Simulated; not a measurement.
**CoC: magnetic order and moments**

The task, for CoC: relax the cell, then find which magnetic order is lowest.

Program: an electronic-structure code. Level of theory: DFT PBE, scalar-relativistic, plane waves, PAW for the base; runs at other levels say so in their headings and inputs. These are calculated values, not measurements.

1 further run of the same task is left out (for a known fault of the program).

### Step 1. Starting point

The structure is cubic, space group F-43m (No. 216). Conventional cell: a = 4.415 Å, b = 4.415 Å, c = 4.415 Å, α = 90.00°, β = 90.00°, γ = 90.00°. Co (site symmetry -43m) has 4 C at 1.91 Å as nearest neighbours. C (site symmetry -43m) has 4 Co at 1.91 Å as nearest neighbours.

Coordinates:

```cif
data_structure
_symmetry_space_group_name_H-M 'F-43m'
_symmetry_Int_Tables_number 216
_cell_length_a 4.4151
_cell_length_b 4.4151
_cell_length_c 4.4151
_cell_angle_alpha 90.000
_cell_angle_beta 90.000
_cell_angle_gamma 90.000
_cell_volume 86.06
loop_
_atom_site_label
_atom_site_type_symbol
_atom_site_symmetry_multiplicity
_atom_site_Wyckoff_symbol
_atom_site_fract_x
_atom_site_fract_y
_atom_site_fract_z
_atom_site_occupancy
Co1 Co 4 a 0.00000 0.00000 0.00000 1
C1 C 4 d 0.25000 0.25000 0.75000 1
```

The structure is invented: a known structure type filled with these elements, not a reported compound.

### Step 2. A first look at the start

File input.yaml:

```yaml
crystal:
  lattice:
    - [0.0, 2.2075330699, 2.2075330699]
    - [2.2075330699, 0.0, 2.2075330699]
    - [2.2075330699, 2.2075330699, 0.0]
  atoms:
    - { symbol: Co, position: [0.0, 0.0, 0.0], spin: 2.0 }
    - { symbol: C, position: [0.25, 0.25, 0.25] }
basis:
  ecutwfc: 420
kpoints:
  mp_grid: { grid: [8, 8, 8] }
hamiltonian:
  xc: pbe
scf:
  occupations: { method: gaussian, width: 0.1 }
  lower_state_search: "off"
output:
  forces: true
  stress: true
  eigenvalues: true
  populations: true
magnetization:
  spin_polarized: true
```

Command:

```bash
$ dft run input.yaml --threads 1 --pin off --max-ram 2560MiB --backend cpu --events-out ev --progress --plain --runs-dir out
```

The program printed, cut to the lines that bear on the results:

```text
Warning: RAYON_NUM_THREADS=1 ignored (pool sized by the plan → 1); use --threads N
[...]
Pseudopotentials: kind: paw
Pseudopotential: Co, paw, valence charge 17, recommended cutoff 420 eV (normal), Co.paw
Pseudopotential: C, paw, valence charge 4, recommended cutoff 420 eV (normal), C.paw
Functional definition: PBE
[...]
Crystal: 2 atoms, lattice volume = 21.516 Å³
Basis set: ecut = 420 eV, 411 PW (Γ), exchange–correlation on 48×48×48 points (8 copies of the dense FFT grid, shifted against one another)
Bands: 16, of which v1, the nominal top of the filled ones, is band 11 counted from 1 (10 counted from 0)
Symmetry: 24 space group operations
Space group: F-43m (ITA 216), of the structure as read, at distance tolerance 2.8e-5 Å
Magnetic group: BNS 216.74 (UNI 1576), of the structure as read, at distance tolerance 2.8e-5 Å
k-points: 29 of 512 (time reversal used)
[...]
WARN: the starting moments were not kept: the SCF closed with an absolute magnetisation of 4.8e-6 μB, where they sum to 2 μB in size (1 site). That is at most 0.1 of that sum. Measured as dr2_m measures the in/out step, that magnetisation stands 4.4e-11 eV from none, at or under the [...]
Free energy (F): -5375.799298 eV
[...]
E sigma→0 (E₀):  -5375.794813 eV
Entropy (-TS):   -0.008971 eV (-4.485 meV/atom)
Fermi energy:    11.850528 eV
[...]
--- Forces (eV/Å), atoms counted from 1 ---
  atom   1  Co     0.00000000     0.00000000     0.00000000
  atom   2  C      0.00000000     0.00000000    -0.00000000
[...]
--- Stress (GPa, compression-positive) ---
      -19.928111       0.000000       0.000000
        0.000000     -19.928111      -0.000000
        0.000000      -0.000000     -19.928111
  P = ⅓ Tr σ = -19.9281 GPa (-199.281 kbar)
--- Band table (eV; the first three rows and the last of 58) ---
  k-point 0 ↑: bands = ["-83.5530", "-46.8214", "-46.8214", "-46.8214", "-1.1396", "7.6290", "7.6290", "7.6290", "10.2855", "10.2855", "16.6123", "16.6123", "16.6123", "18.9050", "26.1721", "26.1721"]
[...]
--- Löwdin populations: 2 sites ---
  site symbol       q [e]    m [muB]
     0     Co     16.2569    -0.0000
     1      C      4.6405    -0.0000
  spilling = 0.004882 (of n_electrons = 21.000000)
```

Wall time 9.1 s (1 thread of Intel Xeon Platinum 8259CL at 2.50GHz (Skylake/Cascade Lake), shared host); peak memory 0.34 GiB.

Site by site:

```tsv
atom	Löwdin electrons
Co1	16.26
C2	4.64
```

Read-out: pressure -19.9 GPa, largest force 0.00 eV/Å, gap on this mesh none (metal). Stress or forces are large, so a loose relaxation on a coarse mesh comes first.

### Step 3. Rough relaxation on the coarse mesh

File input.yaml:

```yaml
crystal:
  lattice:
    - [0.0, 2.2075330699, 2.2075330699]
    - [2.2075330699, 0.0, 2.2075330699]
    - [2.2075330699, 2.2075330699, 0.0]
  atoms:
    - { symbol: Co, position: [0.0, 0.0, 0.0] }
    - { symbol: C, position: [0.25, 0.25, 0.25] }
basis:
  ecutwfc: 420
kpoints:
  mp_grid: { grid: [8, 8, 8] }
hamiltonian:
  xc: pbe
scf:
  occupations: { method: gaussian, width: 0.1 }
output:
  forces: true
  stress: true
  eigenvalues: true
relax:
  adjacent_minimum: "off"
  f_tol: 0.05
  max_steps: 80
  cell: { stress_tol: 0.5 }
```

Command:

```bash
$ dft run input.yaml --threads 1 --pin off --max-ram 2560MiB --backend cpu --events-out ev --progress --plain --runs-dir out
```

The program printed:

```text
Warning: RAYON_NUM_THREADS=1 ignored (pool sized by the plan → 1); use --threads N
Engine: dft, x86_64-unknown-linux-gnu
[... 4 set-up lines as earlier in the session ...]
  parameter kappa = 0.804
  parameter beta = 0.06672455060314922
  exchange = pbe_x(kappa = kappa, mu = beta*pi^2/3)
  correlation = pbe_c(beta = beta)
Crystal: 2 atoms, lattice volume = 21.516 Å³
Basis set: ecut = 420 eV, 411 PW (Γ), exchange–correlation on 48×48×48 points (8 copies of the dense FFT grid, shifted against one another)
Bands: 15, of which v1, the nominal top of the filled ones, is band 11 counted from 1 (10 counted from 0)
[... 2 set-up lines as earlier in the session ...]
k-points: 29 of 512 (time reversal used)
Non-local potential: Co, projectors of the file, l = 0: 3, l = 1: 2, l = 2: 3, l = 3: 1
Non-local potential: C, projectors of the file, l = 0: 2, l = 1: 2, l = 2: 1
PAW form: soft (Blöchl's): semilocal exchange-correlation on the pseudo side does not see the compensation charge
PAW one-centre angular grid: Co, 590 points (default); XC on 64 Gauss nodes
PAW one-centre angular grid: C, 110 points (default); XC on 64 Gauss nodes
Initial density: superposition of atomic densities (neutral atoms: chi_scale 0, normalization atom), corrected by the library's trained network
Initial wavefunctions: pseudopotential atomic-orbital guess
Functional: x = pbe(κ = 0.804, μ = 0.2195149727645171), c = pbe(β = 0.06672455060314922)
SCF iter   1: F=—  HF=-5375.806133 eV  |F-HF|=—  |Δ(HF+E_count)|=         —  Δρ=2.10e-2  dr2=7.32e-2  ethr=1.77e-3  ⟨swp⟩=5.0  Hψ=1962  notcnv=0
preconditioner: auto → none  [insulator: Δε(μ)=0.331 eV  Ē_g=9.876 eV  σ=0.100 eV  W_gap=0.63  n_scr=8 (ndim 8)  ℏωp=28.9 eV  f_vac=0.003  D(μ)=1.79/eV (n_scr^D=14)  ε∞_Penn≈9.5]
SCF iter   2: F=—  HF=-5375.800325 eV  |F-HF|=—  |Δ(HF+E_count)|=   5.81e-3  Δρ=7.71e-3  dr2=1.15e-2  ethr=3.48e-4  ⟨swp⟩=1.5  Hψ=682  notcnv=0
SCF iter   3: F=—  HF=-5375.799288 eV  |F-HF|=—  |Δ(HF+E_count)|=   1.04e-3  Δρ=1.49e-3  dr2=3.67e-4  ethr=5.47e-5  ⟨swp⟩=1.0  Hψ=422  notcnv=0
SCF iter   4: F=—  HF=-5375.799290 eV  |F-HF|=—  |Δ(HF+E_count)|=   2.04e-6  Δρ=2.20e-4  dr2=1.93e-6  ethr=1.75e-6  ⟨swp⟩=1.0  Hψ=428  notcnv=0
SCF iter   5: F=—  HF=-5375.799298 eV  |F-HF|=—  |Δ(HF+E_count)|=   8.07e-6  Δρ=1.81e-5  dr2=3.89e-8  ethr=9.18e-9  ⟨swp⟩=2.9  Hψ=813  notcnv=0
SCF iter   6: F=-5375.799298 eV  HF=-5375.799298 eV  |F-HF|=1.24e-9  |Δ(HF+E_count)|=  2.25e-10  Δρ=3.06e-6  dr2=8.64e-10  ethr=1.85e-10  ⟨swp⟩=3.7  Hψ=1593  notcnv=0
SCF 1 converged in 6 iterations: F = -5375.799298 eV  dr2 = 8.64e-10
relax step   1: F+E_penalty+E_count = -5375.79929803 eV  Δ(F+E_penalty+E_count) = +0.000e0 eV  max|allowed force component| = 3.585e-17 eV/Å  Δτ_max = 0.0000 Å  P = -19.928 GPa  Ω = 21.516 Å³  (6 SCF iters, dr2 threshold 1.00e-7 eV, accepted)
Crystal: 2 atoms, lattice volume = 20.396 Å³
Initial density: handed on by an earlier stage of this run
Initial wavefunctions: those handed on with the density
iter 1 solved again at ethr=4.21e-4 eV; its pass at ethr=3.10e-3 eV (dr2=8.84e-2 eV) is discarded
SCF iter   1: F=—  HF=-5375.921217 eV  |F-HF|=—  |Δ(HF+E_count)|=         —  Δρ=2.33e-2  dr2=8.96e-2  ethr=4.21e-4  ⟨swp⟩=1.0  Hψ=2511  notcnv=0
preconditioner: auto → none  [insulator: Δε(μ)=0.335 eV  Ē_g=10.285 eV  σ=0.100 eV  W_gap=0.54  n_scr=8 (ndim 8)  ℏωp=29.6 eV  f_vac=0.000  D(μ)=1.73/eV (n_scr^D=14)  ε∞_Penn≈9.3]
SCF iter   2: F=—  HF=-5375.912686 eV  |F-HF|=—  |Δ(HF+E_count)|=   8.53e-3  Δρ=9.92e-3  dr2=1.73e-2  ethr=4.21e-4  ⟨swp⟩=1.0  Hψ=435  notcnv=0
SCF iter   3: F=—  HF=-5375.910678 eV  |F-HF|=—  |Δ(HF+E_count)|=   2.01e-3  Δρ=6.79e-4  dr2=4.78e-5  ethr=8.22e-5  ⟨swp⟩=1.0  Hψ=435  notcnv=0
SCF iter   4: F=—  HF=-5375.910717 eV  |F-HF|=—  |Δ(HF+E_count)|=   3.89e-5  Δρ=1.97e-4  dr2=3.50e-6  ethr=2.28e-7  ⟨swp⟩=2.1  Hψ=614  notcnv=0
iter 5 did not close the SCF: its close was put off for the readings that it lacked (scf_convergence_deferred on its scf_iter line)
SCF iter   5: F=-5375.910717 eV  HF=-5375.910717 eV  |F-HF|=3.21e-9  |Δ(HF+E_count)|=   3.67e-7  Δρ=1.75e-5  dr2=2.61e-8  ethr=1.67e-8  ⟨swp⟩=2.7  Hψ=706  notcnv=0
SCF iter   6: F=-5375.910717 eV  HF=-5375.910717 eV  |F-HF|=1.71e-9  |Δ(HF+E_count)|=   1.42e-8  Δρ=5.61e-6  dr2=3.10e-9  ethr=1.24e-10  ⟨swp⟩=2.0  Hψ=1368  notcnv=0
SCF 2 converged in 6 iterations: F = -5375.910717 eV  dr2 = 3.10e-9
relax step   2: F+E_penalty+E_count = -5375.91071664 eV  Δ(F+E_penalty+E_count) = -1.114e-1 eV  max|allowed force component| = 1.041e-16 eV/Å  Δτ_max = 0.0000 Å  P = -10.841 GPa  Ω = 20.396 Å³  energy of the carried Pulay correction = +2.387e-3 eV  (6 SCF iters, dr2 threshold 2.00e-7 eV, accepted)
Crystal: 2 atoms, lattice volume = 19.206 Å³
Basis set: ecut = 420 eV, 339 PW (Γ), exchange–correlation on 48×48×48 points (8 copies of the dense FFT grid, shifted against one another)
iter 1 solved again at ethr=5.03e-4 eV; its pass at ethr=3.10e-3 eV (dr2=1.06e-1 eV) is discarded
SCF iter   1: F=—  HF=-5375.961180 eV  |F-HF|=—  |Δ(HF+E_count)|=         —  Δρ=2.62e-2  dr2=1.07e-1  ethr=5.03e-4  ⟨swp⟩=1.0  Hψ=2528  notcnv=0
preconditioner: auto → none  [metal: Δε(μ)=0.040 eV  Ē_g=10.798 eV  σ=0.100 eV  W_gap=0.22  n_scr=8 (ndim 8)  ℏωp=30.6 eV  f_vac=0.000  D(μ)=1.60/eV (n_scr^D=14)]
SCF iter   2: F=—  HF=-5375.950091 eV  |F-HF|=—  |Δ(HF+E_count)|=   1.11e-2  Δρ=1.12e-2  dr2=2.07e-2  ethr=5.03e-4  ⟨swp⟩=1.2  Hψ=449  notcnv=0
SCF iter   3: F=—  HF=-5375.947546 eV  |F-HF|=—  |Δ(HF+E_count)|=   2.55e-3  Δρ=7.18e-4  dr2=3.59e-5  ethr=9.86e-5  ⟨swp⟩=1.0  Hψ=435  notcnv=0
SCF iter   4: F=—  HF=-5375.947577 eV  |F-HF|=—  |Δ(HF+E_count)|=   3.13e-5  Δρ=1.04e-4  dr2=1.05e-6  ethr=1.71e-7  ⟨swp⟩=2.0  Hψ=624  notcnv=0
iter 5 did not close the SCF: its close was put off for the readings that it lacked (scf_convergence_deferred on its scf_iter line)
SCF iter   5: F=-5375.947577 eV  HF=-5375.947577 eV  |F-HF|=8.25e-8  |Δ(HF+E_count)|=   5.26e-8  Δρ=3.27e-5  dr2=1.02e-7  ethr=5.00e-9  ⟨swp⟩=3.0  Hψ=756  notcnv=0
SCF iter   6: F=-5375.947577 eV  HF=-5375.947577 eV  |F-HF|=1.64e-9  |Δ(HF+E_count)|=   1.27e-8  Δρ=7.18e-6  dr2=5.41e-9  ethr=4.87e-10  ⟨swp⟩=2.9  Hψ=1525  notcnv=0
SCF 3 converged in 6 iterations: F = -5375.947577 eV  dr2 = 5.41e-9
relax step   3: F+E_penalty+E_count = -5375.94757713 eV  Δ(F+E_penalty+E_count) = -3.686e-2 eV  max|allowed force component| = 3.007e-17 eV/Å  Δτ_max = 0.0000 Å  P = +2.348 GPa  Ω = 19.206 Å³  energy of the carried Pulay correction = +5.072e-3 eV  (6 SCF iters, dr2 threshold 2.00e-7 eV, accepted)
Crystal: 2 atoms, lattice volume = 19.393 Å³
iter 1 solved again at ethr=1.32e-5 eV; its pass at ethr=3.10e-3 eV (dr2=2.77e-3 eV) is discarded
SCF iter   1: F=—  HF=-5375.948881 eV  |F-HF|=—  |Δ(HF+E_count)|=         —  Δρ=4.36e-3  dr2=3.05e-3  ethr=1.32e-5  ⟨swp⟩=2.0  Hψ=2279  notcnv=0
preconditioner: auto → none  [insulator: Δε(μ)=0.353 eV  Ē_g=10.714 eV  σ=0.100 eV  W_gap=0.52  n_scr=8 (ndim 8)  ℏωp=30.4 eV  f_vac=0.000  D(μ)=1.71/eV (n_scr^D=14)  ε∞_Penn≈9.1]
SCF iter   2: F=—  HF=-5375.948569 eV  |F-HF|=—  |Δ(HF+E_count)|=   3.12e-4  Δρ=1.91e-3  dr2=6.13e-4  ethr=1.32e-5  ⟨swp⟩=1.0  Hψ=435  notcnv=0
SCF iter   3: F=—  HF=-5375.948496 eV  |F-HF|=—  |Δ(HF+E_count)|=   7.37e-5  Δρ=1.18e-4  dr2=7.07e-7  ethr=2.92e-6  ⟨swp⟩=1.0  Hψ=435  notcnv=0
SCF iter   4: F=—  HF=-5375.948496 eV  |F-HF|=—  |Δ(HF+E_count)|=   8.12e-7  Δρ=1.19e-5  dr2=1.40e-8  ethr=3.37e-9  ⟨swp⟩=2.0  Hψ=628  notcnv=0
iter 5 did not close the SCF: its close was put off for the readings that it lacked (scf_convergence_deferred on its scf_iter line)
SCF iter   5: F=-5375.948496 eV  HF=-5375.948496 eV  |F-HF|=3.47e-9  |Δ(HF+E_count)|=  8.41e-10  Δρ=5.22e-6  dr2=2.56e-9  ethr=6.68e-11  ⟨swp⟩=2.1  Hψ=714  notcnv=0
SCF iter   6: F=-5375.948496 eV  HF=-5375.948496 eV  |F-HF|=2.73e-12  |Δ(HF+E_count)|=  7.93e-10  Δρ=4.44e-7  dr2=1.66e-11  ethr=1.22e-11  ⟨swp⟩=1.3  Hψ=1304  notcnv=0
SCF 4 converged in 6 iterations: F = -5375.948496 eV  dr2 = 1.66e-11
relax step   4: F+E_penalty+E_count = -5375.94849632 eV  Δ(F+E_penalty+E_count) = -9.192e-4 eV  max|allowed force component| = 4.395e-17 eV/Å  Δτ_max = 0.0000 Å  P = -0.017 GPa  Ω = 19.393 Å³  energy of the carried Pulay correction = +4.639e-3 eV  (6 SCF iters, dr2 threshold 2.00e-7 eV, accepted)
Initial wavefunctions: pseudopotential atomic-orbital guess (no wavefunctions were taken with the density)
iter 1 solved again at ethr=1.29e-7 eV; its pass at ethr=3.10e-3 eV (dr2=2.70e-5 eV) is discarded
SCF iter   1: F=—  HF=-5375.945228 eV  |F-HF|=—  |Δ(HF+E_count)|=         —  Δρ=6.60e-4  dr2=1.43e-5  ethr=1.29e-7  ⟨swp⟩=3.0  Hψ=3232  notcnv=0
preconditioner: auto → none  [insulator: Δε(μ)=0.351 eV  Ē_g=10.710 eV  σ=0.100 eV  W_gap=0.51  n_scr=8 (ndim 8)  ℏωp=30.4 eV  f_vac=0.000  D(μ)=1.70/eV (n_scr^D=14)  ε∞_Penn≈9.1]
SCF iter   2: F=—  HF=-5375.945231 eV  |F-HF|=—  |Δ(HF+E_count)|=   3.09e-6  Δρ=3.19e-4  dr2=3.16e-6  ethr=6.80e-8  ⟨swp⟩=1.0  Hψ=435  notcnv=0
SCF iter   3: F=—  HF=-5375.945254 eV  |F-HF|=—  |Δ(HF+E_count)|=   2.30e-5  Δρ=1.72e-5  dr2=2.25e-8  ethr=1.50e-8  ⟨swp⟩=2.2  Hψ=496  notcnv=0
SCF iter   4: F=—  HF=-5375.945244 eV  |F-HF|=—  |Δ(HF+E_count)|=   1.01e-5  Δρ=4.31e-6  dr2=1.16e-9  ethr=1.07e-10  ⟨swp⟩=2.8  Hψ=736  notcnv=0
iter 5 did not close the SCF: its close was put off for the readings that it lacked (scf_convergence_deferred on its scf_iter line)
SCF iter   5: F=-5375.945244 eV  HF=-5375.945244 eV  |F-HF|=1.46e-11  |Δ(HF+E_count)|=  9.35e-10  Δρ=1.57e-6  dr2=1.70e-10  ethr=5.54e-12  ⟨swp⟩=2.0  Hψ=679  notcnv=0
SCF iter   6: F=-5375.945244 eV  HF=-5375.945244 eV  |F-HF|=9.09e-13  |Δ(HF+E_count)|=  6.37e-11  Δρ=2.71e-7  dr2=4.71e-12  ethr=1.00e-12  ⟨swp⟩=1.1  Hψ=1291  notcnv=0
SCF 5 converged in 6 iterations: F = -5375.945244 eV  dr2 = 4.71e-12
relax step   5: F+E_penalty+E_count = -5375.94524355 eV  Δ(F+E_penalty+E_count) = +3.253e-3 eV  max|allowed force component| = 5.089e-17 eV/Å  Δτ_max = 0.0000 Å  P = -0.212 GPa  Ω = 19.393 Å³  stress off target by 2.12e-1 GPa  SCF on the basis re-selected at this cell (its energy is not comparable with the rows above)  (6 SCF iters)
basis re-selected at this cell: Δ(F+E_penalty+E_count) = +3.253e-3 eV, ΔP = -0.195 GPa vs the last step (what re-selecting the basis moved, of the pressure what is left beyond the Pulay correction that the steps carried, after the strain that the cell walked since its last selection, with what the two solves' SCF thresholds leave and, on support functions, any second-order correction that the steps lacked; it is no measure of the basis error at this ecutwfc). This SCF's stress stands 2.12e-1 GPa from its target on what of the cell is left free (relax.cell.stress_tol is 5.00e-1 GPa) and its largest allowed force component is 5.09e-17 eV/Å (relax.f_tol is 5.00e-2 eV/Å): within both
SCF converged after 6 iterations
Free energy (F): -5375.945244 eV
Harris-Foulkes:  -5375.945244 eV  (|F-HF|=9.09e-13)
Internal energy: -5375.936752 eV  (E = F + TS)
E sigma→0 (E₀):  -5375.940998 eV
Entropy (-TS):   -0.008491 eV (-4.246 meV/atom)
Fermi energy:    13.743198 eV
--- Per-component energies (eV) ---
  E_band       = -314.502976
  E_kinetic    = 543.663521
  E_local      = -3488.182110  (includes V_loc(G=0)·N_el)
  E_nonlocal   = 478.447576
  E_hartree    = 1455.048372
  E_xc         = -207.336910
  E_vxc        = -265.121419  (∫ρ·V_xc dr)
  E_paw        = -1612.726802  (= ΣΔE_a)
  E_vpaw       = -493.407147  (= ΣTr[D̂ρ^β])
  E_aug_tail   = 0.000007  (compensation charges beyond the density's cutoff)
  E_ewald      = -2544.850406
  E_smearing   = -0.008491  (= −TS)
  E_closure    = 0.000000  (closes the sum)
  Σ components = -5375.945244   (vs F -5375.945244, Δ=0.00e0)
--- Forces (eV/Å), atoms counted from 1 ---
  atom   1  Co     0.00000000     0.00000000    -0.00000000
  atom   2  C      0.00000000     0.00000000     0.00000000
  max |Σ_I F_I| component: 1.06e-16 eV/Å
--- Stress (GPa, compression-positive) ---
       -0.212041       0.000000       0.000000
        0.000000      -0.212041      -0.000000
        0.000000       0.000000      -0.212041
  P = ⅓ Tr σ = -0.2120 GPa (-2.120 kbar)
--- Band table (eV; the first three rows and the last of 29) ---
  k-point 0: bands = ["-81.8901", "-45.1631", "-45.1631", "-45.1631", "-0.0486", "8.9302", "8.9302", "8.9302", "11.9173", "11.9173", "19.0206", "19.0206", "19.0206", "21.5335", "28.8776"]
  k-point 1: bands = ["-81.8896", "-45.1699", "-45.1642", "-45.1642", "0.2428", "8.7426", "9.0250", "9.0250", "11.8828", "11.8828", "18.0335", "18.7639", "18.7639", "22.1462", "27.9319"]
  k-point 2: bands = ["-81.8882", "-45.1862", "-45.1669", "-45.1669", "1.0366", "8.3146", "9.2253", "9.2253", "11.8825", "11.8825", "15.9068", "18.1345", "18.1345", "23.3669", "26.5472"]
  k-point 28: bands = ["-81.8848", "-45.1968", "-45.1921", "-45.1818", "3.3587", "8.1408", "9.7217", "10.6545", "11.5011", "11.9210", "12.9818", "13.8021", "15.1222", "24.0006", "27.7259"]
--- Relaxed structure (4 steps of the walk, 4 accepted, 1 SCFs on fresh bases) ---
  F+E_penalty+E_count = -5375.94524355 eV   max|allowed force component| = 5.089e-17 eV/Å   (the final SCF, on the basis selected at the relaxed cell)
  cell:  # Å, volume = 19.3930 Å³
    - [-3.362903838529546e-33, 2.1324132802159825, 2.1324132802159825]
    - [2.1324132802159825, 5.3756385003387304e-33, 2.1324132802159825]
    - [2.1324132802159825, 2.1324132802159825, -4.840393044768591e-34]
  atoms:
    - { symbol: Co, position: [-1.9357159910192203e-34, 4.95288833382852e-34, -2.3355822051264766e-34] }
    - { symbol: C, position: [0.25, 0.25, 0.25] }
```

Wall time 8.8 s (1 thread of Intel Xeon Platinum 8259CL at 2.50GHz (Skylake/Cascade Lake), shared host); peak memory 0.35 GiB.

Step by step:

```csv
step,energy from step 1 (eV/cell),largest force component (eV/Å),pressure (GPa),volume (Å³)
1,0.0000,0.0000,-19.93,21.52
2,-0.1114,0.0000,-10.84,20.40
3,-0.1483,0.0000,2.35,19.21
4,-0.1492,0.0000,-0.02,19.39
5,-0.1459,0.0000,-0.21,19.39
```

Step 1 is the start. Step 5 repeats the geometry before it on a plane-wave basis chosen anew for that cell, so its energy need not be comparable with the rows above.

Lengths and angles in the start's conventional setting:

|  | before | after | change |
| --- | --- | --- | --- |
| a (Å) | 4.415 | 4.265 | -3.4 % |
| b (Å) | 4.415 | 4.265 | -3.4 % |
| c (Å) | 4.415 | 4.265 | -3.4 % |
| volume (Å³/atom) | 10.76 | 9.70 | -9.9 % |
| shortest distance (Å) | 1.912 | 1.847 | -3.4 % |
| space group (0.01 Å) | F-43m | F-43m | same |

The run keeps the 24 symmetry operations of the start, so it could not have lowered the symmetry.

(Part 1 of 3 ends here.)
